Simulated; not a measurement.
**A Si vacancy in chalcopyrite CdSiP2, 63 atoms, charge −4**

Aim: the barrier for an atom's jump, from a relaxed start and a climbing-image band; single points by other levels frame it (PBEsol and HSE06).

All numbers are computed with an electronic-structure code (PAW, plane waves).

### 1 The system as built

63 atoms (16 Cd, 15 Si, 32 P); a = 11.289 Å, b = 11.289 Å, c = 10.501 Å, α = 90.00°, β = 90.00°, γ = 90.00°. All atoms were shaken off their sites by about 0.02 Å along each axis; atoms next to an added one may be pushed further to make room. Defect site 1: (0.500, 0.500, 0.500).

The runs, in order: (2) PBEsol relaxation at the single k point (¼, ¼, ¼), on 1 × NVIDIA GB300 Max-Q with 8 threads of Arm Neoverse-V2; (3) HSE06 single point at the single k point (¼, ¼, ¼), on 1 × NVIDIA GB300 Max-Q with 8 threads of Arm Neoverse-V2; (4) PBEsol band at the single k point (¼, ¼, ¼), on 1 × NVIDIA GB300 Max-Q with 8 threads of Arm Neoverse-V2; (5) HSE06 single point at the single k point (¼, ¼, ¼), on 1 × NVIDIA GB300 Max-Q with 8 threads of Arm Neoverse-V2.

### 2 Relaxing the atoms with PBEsol

Contents of in.yaml:

```yaml
crystal:
  lattice:
    - [11.289455, -0.000062, -0.000028]
    - [-0.000062, 11.289455, -0.000028]
    - [-0.000025, -0.000025, 10.500629]
  atoms:
    - { symbol: Cd, position: [0.001211, 0.998527, 0.995846] }
    - { symbol: Cd, position: [0.999286, 0.501592, 0.998693] }
    - { symbol: Cd, position: [0.502416, 0.000967, 0.998327] }
    - { symbol: Cd, position: [0.496963, 0.499673, 0.001754] }
    - { symbol: Cd, position: [0.999372, 0.248845, 0.249412] }
    - { symbol: Cd, position: [0.001520, 0.751619, 0.246950] }
    - { symbol: Cd, position: [0.504608, 0.249799, 0.247623] }
    - { symbol: Cd, position: [0.500670, 0.748436, 0.253250] }
    - { symbol: Cd, position: [0.248687, 0.000707, 0.752114] }
    - { symbol: Cd, position: [0.250965, 0.499157, 0.749526] }
    - { symbol: Cd, position: [0.751266, 0.998995, 0.749736] }
    - { symbol: Cd, position: [0.748924, 0.497613, 0.751043] }
    - { symbol: Cd, position: [0.250078, 0.246241, 0.501528] }
    - { symbol: Cd, position: [0.249717, 0.753251, 0.503335] }
    - { symbol: Cd, position: [0.747138, 0.251803, 0.500710] }
    - { symbol: Cd, position: [0.749603, 0.748895, 0.498084] }
    - { symbol: Si, position: [0.001240, 0.999645, 0.500548] }
    - { symbol: Si, position: [0.002116, 0.500020, 0.501970] }
    - { symbol: Si, position: [0.499702, 0.998593, 0.501842] }
    - { symbol: Si, position: [0.249401, 0.997158, 0.251049] }
    - { symbol: Si, position: [0.251131, 0.499314, 0.248880] }
    - { symbol: Si, position: [0.749671, 0.000192, 0.244198] }
    - { symbol: Si, position: [0.753081, 0.500700, 0.251018] }
    - { symbol: Si, position: [0.248259, 0.250328, 0.000280] }
    - { symbol: Si, position: [0.250828, 0.750546, 0.002645] }
    - { symbol: Si, position: [0.747745, 0.251959, 0.999481] }
    - { symbol: Si, position: [0.751519, 0.751953, 0.998404] }
    - { symbol: Si, position: [0.000519, 0.249503, 0.752934] }
    - { symbol: Si, position: [0.003016, 0.751148, 0.748699] }
    - { symbol: Si, position: [0.501770, 0.247935, 0.750751] }
    - { symbol: Si, position: [0.500387, 0.752023, 0.751283] }
    - { symbol: P, position: [0.145878, 0.124618, 0.127607] }
    - { symbol: P, position: [0.144393, 0.624774, 0.123486] }
    - { symbol: P, position: [0.645900, 0.123926, 0.124312] }
    - { symbol: P, position: [0.648612, 0.621933, 0.123678] }
    - { symbol: P, position: [0.108427, 0.126568, 0.624762] }
    - { symbol: P, position: [0.104874, 0.625401, 0.623501] }
    - { symbol: P, position: [0.602306, 0.127389, 0.626623] }
    - { symbol: P, position: [0.605448, 0.627803, 0.623128] }
    - { symbol: P, position: [0.353698, 0.374256, 0.123419] }
    - { symbol: P, position: [0.354291, 0.873343, 0.124541] }
    - { symbol: P, position: [0.852051, 0.376173, 0.126295] }
    - { symbol: P, position: [0.856134, 0.878753, 0.125438] }
    - { symbol: P, position: [0.375285, 0.101983, 0.373174] }
    - { symbol: P, position: [0.376382, 0.603361, 0.374676] }
    - { symbol: P, position: [0.872248, 0.106136, 0.378273] }
    - { symbol: P, position: [0.873186, 0.602941, 0.373568] }
    - { symbol: P, position: [0.122131, 0.398061, 0.373536] }
    - { symbol: P, position: [0.124482, 0.898208, 0.375058] }
    - { symbol: P, position: [0.623228, 0.395428, 0.369558] }
    - { symbol: P, position: [0.625492, 0.894711, 0.374219] }
    - { symbol: P, position: [0.127754, 0.352708, 0.875572] }
    - { symbol: P, position: [0.127679, 0.855123, 0.876732] }
    - { symbol: P, position: [0.624489, 0.355001, 0.874361] }
    - { symbol: P, position: [0.625473, 0.852561, 0.872733] }
    - { symbol: P, position: [0.398763, 0.374284, 0.626022] }
    - { symbol: P, position: [0.397972, 0.873692, 0.623262] }
    - { symbol: P, position: [0.896511, 0.373946, 0.624998] }
    - { symbol: P, position: [0.897723, 0.874354, 0.623274] }
    - { symbol: P, position: [0.374955, 0.146988, 0.874463] }
    - { symbol: P, position: [0.373405, 0.650144, 0.873038] }
    - { symbol: P, position: [0.875095, 0.144904, 0.875663] }
    - { symbol: P, position: [0.877969, 0.647017, 0.872518] }
  symmetry: { detect: false }
kpoints:
  mp_grid: { grid: [1, 1, 1], shift: [0.25, 0.25, 0.25] }
hamiltonian:
  xc: pbesol
total_charge: -4
scf:
  occupations: { method: fermi_dirac, width: 0.01 }
relax:
  f_tol: 0.03
  max_steps: 80
  escape_saddle: false
  adjacent_minimum: "off"
output:
  forces: true
  eigenvalues: true
  populations: true
  charged_corrections: { epsilon: 10 }
```

The run is started by

```
dft run in.yaml --threads 8 --pin off --max-ram 118750MiB --runs-dir r --events-out ev --progress --plain --backend cuda --devices 0,
```

The log of this run was not kept. Its report gave:

```csv
item,value
plane waves,26127
k points,1
bands,335
electrons,544
SCF iterations of the last step,6
free energy (eV),-163926.5426
E at zero smearing (eV),-163926.5426
Fermi energy (eV),8.506
largest force (eV/Å),0.019 on atom 24
monopole term (eV),2.961
```

Run time: 7.4 s. Hardware: 1 × NVIDIA GB300 Max-Q with 8 threads of Arm Neoverse-V2, shared host; peak host memory 2.1 GiB.

Step by step:

```csv
accepted step,energy change (eV),largest force component (eV/Å),SCF cycles
1,0.000,1.654,7
2,-1.633,0.643,6
3,-1.994,0.121,6
4,-2.011,0.043,6
5,-2.015,0.017,6
```

Largest shifts, less the median shift:

```csv
atom,shift (Å),dx,dy,dz
P39,0.369,-0.291,-0.180,-0.139
P50,0.345,-0.023,0.298,0.172
P56,0.288,0.253,0.110,-0.082
Cd13,0.265,0.145,0.184,0.124
Cd7,0.261,0.061,0.198,0.158
P45,0.258,0.063,-0.211,0.133
Cd16,0.227,-0.132,-0.102,0.154
Cd12,0.224,-0.167,0.111,-0.101
```

Distances from the vacant site:

```csv
atom,before (Å),after (Å),own shift (Å)
P39,2.274,1.925,0.377
P56,2.252,2.013,0.283
P50,2.282,2.023,0.339
P45,2.245,2.027,0.257
Cd7,3.874,3.629,0.254
Cd12,3.853,3.656,0.229
Cd8,3.818,3.666,0.181
Cd10,3.843,3.675,0.195
```

Top filled level 7.843 eV, lowest empty level 9.169 eV: 1.33 eV apart at the single k point (¼, ¼, ¼). This point lies off Γ, so the spacing can exceed the gap by much.

### 3 Single point with HSE06

Contents of in.yaml:

```yaml
crystal:
  lattice:
    - [11.289455, -0.000062, -0.000028]
    - [-0.000062, 11.289455, -0.000028]
    - [-0.000025, -0.000025, 10.500629]
  atoms:
    - { symbol: Cd, position: [0.000772, 0.000744, 0.001276] }
    - { symbol: Cd, position: [0.001153, 0.500849, 0.988654] }
    - { symbol: Cd, position: [0.501634, 0.998873, 0.012257] }
    - { symbol: Cd, position: [0.500349, 0.499812, 0.000839] }
    - { symbol: Cd, position: [0.000715, 0.251952, 0.255167] }
    - { symbol: Cd, position: [0.002083, 0.749365, 0.254149] }
    - { symbol: Cd, position: [0.509604, 0.267039, 0.262157] }
    - { symbol: Cd, position: [0.493983, 0.734910, 0.259079] }
    - { symbol: Cd, position: [0.252710, 0.001156, 0.747852] }
    - { symbol: Cd, position: [0.265575, 0.492453, 0.742649] }
    - { symbol: Cd, position: [0.748934, 0.997996, 0.747269] }
    - { symbol: Cd, position: [0.733670, 0.507091, 0.740902] }
    - { symbol: Cd, position: [0.262464, 0.262216, 0.512843] }
    - { symbol: Cd, position: [0.257038, 0.740606, 0.490849] }
    - { symbol: Cd, position: [0.740269, 0.261771, 0.490148] }
    - { symbol: Cd, position: [0.737501, 0.739527, 0.512224] }
    - { symbol: Si, position: [0.000439, 0.000739, 0.499536] }
    - { symbol: Si, position: [0.000135, 0.500218, 0.499790] }
    - { symbol: Si, position: [0.500409, 0.000214, 0.498013] }
    - { symbol: Si, position: [0.252770, 0.002269, 0.251871] }
    - { symbol: Si, position: [0.251590, 0.512754, 0.253450] }
    - { symbol: Si, position: [0.749222, 0.999278, 0.251160] }
    - { symbol: Si, position: [0.751867, 0.490451, 0.250478] }
    - { symbol: Si, position: [0.251886, 0.250742, 0.001598] }
    - { symbol: Si, position: [0.249839, 0.750222, 0.997333] }
    - { symbol: Si, position: [0.751440, 0.249972, 0.997843] }
    - { symbol: Si, position: [0.749888, 0.750214, 0.998489] }
    - { symbol: Si, position: [0.000049, 0.251422, 0.746506] }
    - { symbol: Si, position: [0.000461, 0.748804, 0.746138] }
    - { symbol: Si, position: [0.490317, 0.249352, 0.747745] }
    - { symbol: Si, position: [0.510092, 0.746306, 0.742676] }
    - { symbol: P, position: [0.146361, 0.125847, 0.127202] }
    - { symbol: P, position: [0.141623, 0.625533, 0.118525] }
    - { symbol: P, position: [0.647946, 0.128962, 0.129848] }
    - { symbol: P, position: [0.651414, 0.622635, 0.125432] }
    - { symbol: P, position: [0.105246, 0.127026, 0.620952] }
    - { symbol: P, position: [0.106991, 0.621689, 0.626229] }
    - { symbol: P, position: [0.602752, 0.125153, 0.623654] }
    - { symbol: P, position: [0.579226, 0.611573, 0.609313] }
    - { symbol: P, position: [0.350583, 0.377063, 0.128088] }
    - { symbol: P, position: [0.352370, 0.870873, 0.128941] }
    - { symbol: P, position: [0.860445, 0.373697, 0.117535] }
    - { symbol: P, position: [0.854232, 0.873797, 0.125625] }
    - { symbol: P, position: [0.376776, 0.108821, 0.374109] }
    - { symbol: P, position: [0.381555, 0.584315, 0.386814] }
    - { symbol: P, position: [0.871745, 0.104260, 0.377519] }
    - { symbol: P, position: [0.873606, 0.603182, 0.375012] }
    - { symbol: P, position: [0.127720, 0.398378, 0.376265] }
    - { symbol: P, position: [0.127784, 0.897846, 0.377165] }
    - { symbol: P, position: [0.620766, 0.421527, 0.385381] }
    - { symbol: P, position: [0.623320, 0.892700, 0.373178] }
    - { symbol: P, position: [0.128353, 0.352020, 0.869798] }
    - { symbol: P, position: [0.123720, 0.854454, 0.871498] }
    - { symbol: P, position: [0.622536, 0.348778, 0.872834] }
    - { symbol: P, position: [0.622786, 0.856370, 0.878152] }
    - { symbol: P, position: [0.420713, 0.383677, 0.617661] }
    - { symbol: P, position: [0.397367, 0.873730, 0.623403] }
    - { symbol: P, position: [0.892928, 0.376744, 0.625960] }
    - { symbol: P, position: [0.895353, 0.871752, 0.619716] }
    - { symbol: P, position: [0.375923, 0.140732, 0.882826] }
    - { symbol: P, position: [0.377272, 0.649795, 0.873210] }
    - { symbol: P, position: [0.875485, 0.144847, 0.872071] }
    - { symbol: P, position: [0.871291, 0.646524, 0.868543] }
  symmetry: { detect: false }
kpoints:
  mp_grid: { grid: [1, 1, 1], shift: [0.25, 0.25, 0.25] }
hamiltonian:
  xc: hse06
total_charge: -4
scf:
  occupations: { method: fermi_dirac, width: 0.01 }
output:
  forces: true
  eigenvalues: true
  populations: true
  charged_corrections: { epsilon: 10 }
  eigenstates: { kpoints: [[0.25, 0.25, 0.25]], e_range: [-6.0, 6.0], localisation: true }
```

The run is started by

```
dft run in.yaml --threads 8 --pin off --max-ram 118750MiB --runs-dir r --events-out ev --progress --plain --backend cuda --devices 0,
```

From the report of the run (the log itself wasn't saved):

```csv
item,value
plane waves,26127
k points,1
bands,335
electrons,544
SCF iterations,21
outer exchange loops,2
free energy (eV),-165851.6834
E at zero smearing (eV),-165851.6834
Fermi energy (eV),8.598
largest force (eV/Å),0.430 on atom 39
monopole term (eV),2.961
```

It took 31 s on 1 × NVIDIA GB300 Max-Q with 8 threads of Arm Neoverse-V2, shared host; peak host memory 4.3 GiB.

Top filled level 7.600 eV, lowest empty level 9.596 eV: 2.00 eV apart at the single k point (¼, ¼, ¼). This point lies off Γ, so the spacing can exceed the gap by much.

Frontier states and how far they spread:

```csv
level (eV),spin,filling,atoms sharing it,main element,its share,largest atom
-0.27,both,2.00,13.6,P,0.70,P39 (0.20)
-0.03,both,2.00,10.9,P,0.72,P50 (0.24)
0.00,both,2.00,13.1,P,0.72,P56 (0.20)
2.00,both,0.00,58.5,P,0.42,–
2.21,both,0.00,54.4,P,0.47,–
2.24,both,0.00,54.3,P,0.48,–
2.36,both,0.00,50.6,P,0.49,–
2.40,both,0.00,49.1,P,0.49,–
```

The largest force by HSE06 is 0.43 eV/Å, on P39: the geometry is not this level's minimum.

(Part 1 of 2 ends here.)
